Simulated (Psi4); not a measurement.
# SiH4O4 (orthosilicic acid): TPSSh/def2-SVP

What is the vertical singlet–triplet gap of SiH4O4 (orthosilicic acid) at TPSSh/def2-SVP? 

The results are computed with Psi4 1.11.

2 further runs of the same task are left out: 2 that didn't finish.

### Step 1. The system as given

SiH4O4: 9 atoms, total charge 0, spin state singlet. As SMILES, `O[Si](O)(O)O`. The shape is that of a PBE0-D4/def2-TZVP optimisation. This is one conformer, not always the lowest.

Bond lengths: O1–Si2 1.631 Å, Si2–O3 1.631 Å, Si2–O4 1.631 Å, Si2–O5 1.631 Å, O1–H6 0.958 Å, O3–H7 0.958 Å, O4–H8 0.958 Å, O5–H9 0.958 Å. Angles: O1–Si2–O3 106.4°, O1–Si2–O4 115.8°, O1–Si2–O5 106.4°, O3–Si2–O4 106.4°, O3–Si2–O5 115.8°, O4–Si2–O5 106.4°, Si2–O1–H6 116.6°, Si2–O3–H7 116.6°, Si2–O4–H8 116.6°, Si2–O5–H9 116.6°.

### Step 2. Energy and forces at TPSSh/def2-SVP

Contents of run.py:

```python
import numpy as np
from ase.calculators.psi4 import Psi4
from ase import Atoms

atoms = Atoms(['O', 'Si', 'O', 'O', 'O', 'H', 'H', 'H', 'H'], positions=[
    [-0.969050, 0.776350, -1.057560],
    [0.000010, 0.000030, -0.000040],
    [1.527610, 0.433680, -0.372150],
    [-0.043140, -1.629280, -0.059900],
    [-0.515400, 0.419370, 1.489460],
    [-0.639460, 0.869750, -1.952330],
    [2.226280, -0.135170, -0.046190],
    [-0.768040, -2.056130, 0.398680],
    [-0.818790, 1.321420, 1.600040],
])
calc = Psi4(atoms=atoms, method='tpssh', basis='def2-SVP', memory='2200MB', num_threads=1, charge=0, multiplicity=1, label='calc')
calc.psi4.set_options({'puream': True, 'e_convergence': 1e-09, 'd_convergence': 1e-08, 'scf_type': 'pk', 'dft_radial_points': 99, 'dft_spherical_points': 590})
atoms.calc = calc

forces = atoms.get_forces()
print(f'energy: {atoms.get_potential_energy():.6f} eV')
print('forces / eV A^-1')
print(np.round(forces, 5))
```

On the command line:

```sh
$ python run.py
```

calc.dat:

```text
[...]
  Running in c1 symmetry.
[...]
  Nuclear repulsion =  269.977267005942508
[...]
  Multiplicity = 1
[...]
  Nalpha       = 25
  Nbeta        = 25
[...]
    Number of basis functions: 94
[...]
   @RKS iter   1:  -592.14137490837038   -5.85890e-02   1.27042e-02 ADIIS/DIIS
[...]
   @RKS iter  10:  -592.65994321017945   -5.68434e-13   1.09350e-09 DIIS
[...]
    Orbital Energies [Eh]
    ---------------------
    Doubly Occupied:
       1A    -66.036769     2A    -19.053213     3A    -19.053174
       4A    -19.053173     5A    -19.053163     6A     -5.265103
       7A     -3.617353     8A     -3.617353     9A     -3.617104
      10A     -0.993222    11A     -0.954419    12A     -0.954418
      13A     -0.948917    14A     -0.557885    15A     -0.498796
      16A     -0.498794    17A     -0.489369    18A     -0.366911
      19A     -0.342277    20A     -0.339766    21A     -0.339764
      22A     -0.316843    23A     -0.314180    24A     -0.285312
      25A     -0.285310
[...]
  @RKS Final Energy:  -592.65994321017945
   => Energetics <=
    Nuclear Repulsion Energy =            269.9772670059425081
    One-Electron Energy =               -1356.3666471774206457
    Two-Electron Energy =                 545.2824595790461899
    DFT Exchange-Correlation Energy =     -51.5530226177475797
    Empirical Dispersion Energy =           0.0000000000000000
    VV10 Nonlocal Energy =                  0.0000000000000000
    Total Energy =                       -592.6599432101794491
[...]
 Multipole Moments:
 ------------------------------------------------------------------------------------
     Multipole            Electronic (a.u.)      Nuclear  (a.u.)        Total (a.u.)
 ------------------------------------------------------------------------------------
 L = 1.  Multiply by 2.5417464519 to convert [e a0] to [Debye]
 Dipole X            :          0.0000243           -0.0000323           -0.0000080
 Dipole Y            :          0.0000845           -0.0002244           -0.0001399
 Dipole Z            :         -0.0001088            0.0003169            0.0002081
 Magnitude           :                                                    0.0002509
[...]
  -Total Gradient:
     Atom            X                  Y                   Z
    ------   -----------------  -----------------  -----------------
       1        0.012751145791    -0.007390209191     0.002699597055
       2        0.000004125970    -0.000001721049     0.000000093131
       3       -0.009352434166    -0.009379444603     0.007014081203
       4       -0.006255745521     0.012865890819     0.004462491350
       5        0.002851275854     0.003911138607    -0.014179948782
       6       -0.002961685906    -0.000930179971     0.008074296772
       7       -0.006335170780     0.005137827954    -0.002859750630
       8        0.006485807656     0.003901443733    -0.004178537035
       9        0.002812604535    -0.008114672146    -0.001032316723
[...]
```

The script printed:

```text
energy: -16127.098496 eV
forces / eV A^-1
[[-6.5569e-01  3.8002e-01 -1.3882e-01]
 [-2.1000e-04  9.0000e-05 -0.0000e+00]
 [ 4.8092e-01  4.8231e-01 -3.6068e-01]
 [ 3.2168e-01 -6.6159e-01 -2.2947e-01]
 [-1.4662e-01 -2.0112e-01  7.2916e-01]
 [ 1.5230e-01  4.7830e-02 -4.1520e-01]
 [ 3.2577e-01 -2.6420e-01  1.4705e-01]
 [-3.3351e-01 -2.0062e-01  2.1487e-01]
 [-1.4463e-01  4.1727e-01  5.3080e-02]]
```

Wall time 32 s (1 thread of Intel Xeon 6975P-C (Granite Rapids), shared host); peak memory 1.3 GiB.

### Step 3. The triplet: the energy at UTPSSh/def2-SVP

Contents of calc.dat:

```
memory 2200 mb

molecule mol {
  0 3
  O
  Si 1 R2
  O 2 R3 1 A3
  O 2 R4 3 A4 1 D4
  O 2 R5 3 A5 1 D5
  H 1 R6 2 A6 3 D6
  H 3 R7 2 A7 4 D7
  H 4 R8 2 A8 3 D8
  H 5 R9 2 A9 3 D9

  R2 = 1.630981
  R3 = 1.630975
  A3 = 106.38019
  R4 = 1.63098
  A4 = 106.38066
  D4 = 124.05948
  R5 = 1.630982
  A5 = 115.84778
  D5 = -117.9703
  R6 = 0.958106
  A6 = 116.58611
  D6 = 36.75556
  R7 = 0.958113
  A7 = 116.58438
  D7 = -36.74079
  R8 = 0.958111
  A8 = 116.58379
  D8 = 160.76572
  R9 = 0.958106
  A9 = 116.58573
  D9 = 81.24287
  symmetry c1
}

set {
  reference uks
  puream true
  e_convergence 1e-09
  d_convergence 1e-08
  scf_type pk
  dft_radial_points 99
  dft_spherical_points 590
  maxiter 100
}

e_tot = energy("tpssh/def2-SVP")
```

On the command line:

```sh
$ psi4 calc.dat calc.out -n 1
```

calc.out:

```text
[...]
  Running in c1 symmetry.
[...]
  Nuclear repulsion =  269.977287468162217
[...]
  Multiplicity = 3
[...]
  Nalpha       = 26
  Nbeta        = 24
[...]
    Number of basis functions: 94
[...]
   @UKS iter   1:  -591.96751230316272    1.15275e-01   1.08747e-02 DIIS/ADIIS
[...]
   @UKS iter  19:  -592.37197089790902   -1.29603e-11   8.33807e-09 DIIS
[...]
   @S^2 Observed:                2.004184311E+00
[...]
    Orbital Energies [Eh]
    ---------------------
    Alpha Occupied:
       1A    -66.074342     2A    -19.116491     3A    -19.116467
       4A    -19.113631     5A    -19.113588     6A     -5.303721
       7A     -3.655966     8A     -3.655680     9A     -3.655488
      10A     -1.050310    11A     -1.014572    12A     -1.011405
      13A     -1.007681    14A     -0.604200    15A     -0.547458
      16A     -0.546384    17A     -0.538165    18A     -0.429263
      19A     -0.400273    20A     -0.399420    21A     -0.392555
      22A     -0.385610    23A     -0.369498    24A     -0.359911
      25A     -0.350077    26A     -0.028428
    Alpha Virtual:
[...]
  @UKS Final Energy:  -592.37197089790902
   => Energetics <=
    Nuclear Repulsion Energy =            269.9772874681622170
    One-Electron Energy =               -1353.8519434621957771
    Two-Electron Energy =                 542.8929503842990698
    DFT Exchange-Correlation Energy =     -51.3902652881743762
    Empirical Dispersion Energy =           0.0000000000000000
    VV10 Nonlocal Energy =                  0.0000000000000000
    Total Energy =                       -592.3719708979090228
[...]
 Multipole Moments:
 ------------------------------------------------------------------------------------
     Multipole            Electronic (a.u.)      Nuclear  (a.u.)        Total (a.u.)
 ------------------------------------------------------------------------------------
 L = 1.  Multiply by 2.5417464519 to convert [e a0] to [Debye]
 Dipole X            :          0.0011475            0.0000274            0.0011749
 Dipole Y            :         -0.0008365            0.0002551           -0.0005814
 Dipole Z            :          0.0004058            0.0002934            0.0006991
 Magnitude           :                                                    0.0014857
[...]
```

Run time: 79 s. Hardware: 1 thread of Intel Xeon 6975P-C (Granite Rapids), shared host; peak memory 1.3 GiB.

### Step 4. Results

At TPSSh/def2-SVP:

| quantity | value |
| --- | --- |
| singlet: total energy | -592.65994 Eh |
| singlet: dipole moment | 0.00 D |
| singlet: HOMO energy | -7.76 eV |
| singlet: LUMO energy | 0.79 eV |
| singlet: HOMO–LUMO gap | 8.55 eV |
| singlet: largest force on an atom | 0.771 eV/Å |
| triplet: total energy | -592.37197 Eh |
| triplet: dipole moment | 0.00 D |
| triplet: HOMO energy (highest over α and β) | -0.77 eV |
| triplet: ⟨S²⟩ | 2.004 |
| vertical energy of the triplet above the singlet | 7.836 eV |

**Reading.** At this shape the triplet lies 7.84 eV (756 kJ/mol) above the singlet. The largest force (singlet) is 0.77 eV/Å: the shape isn't a stationary point for this species at this level.
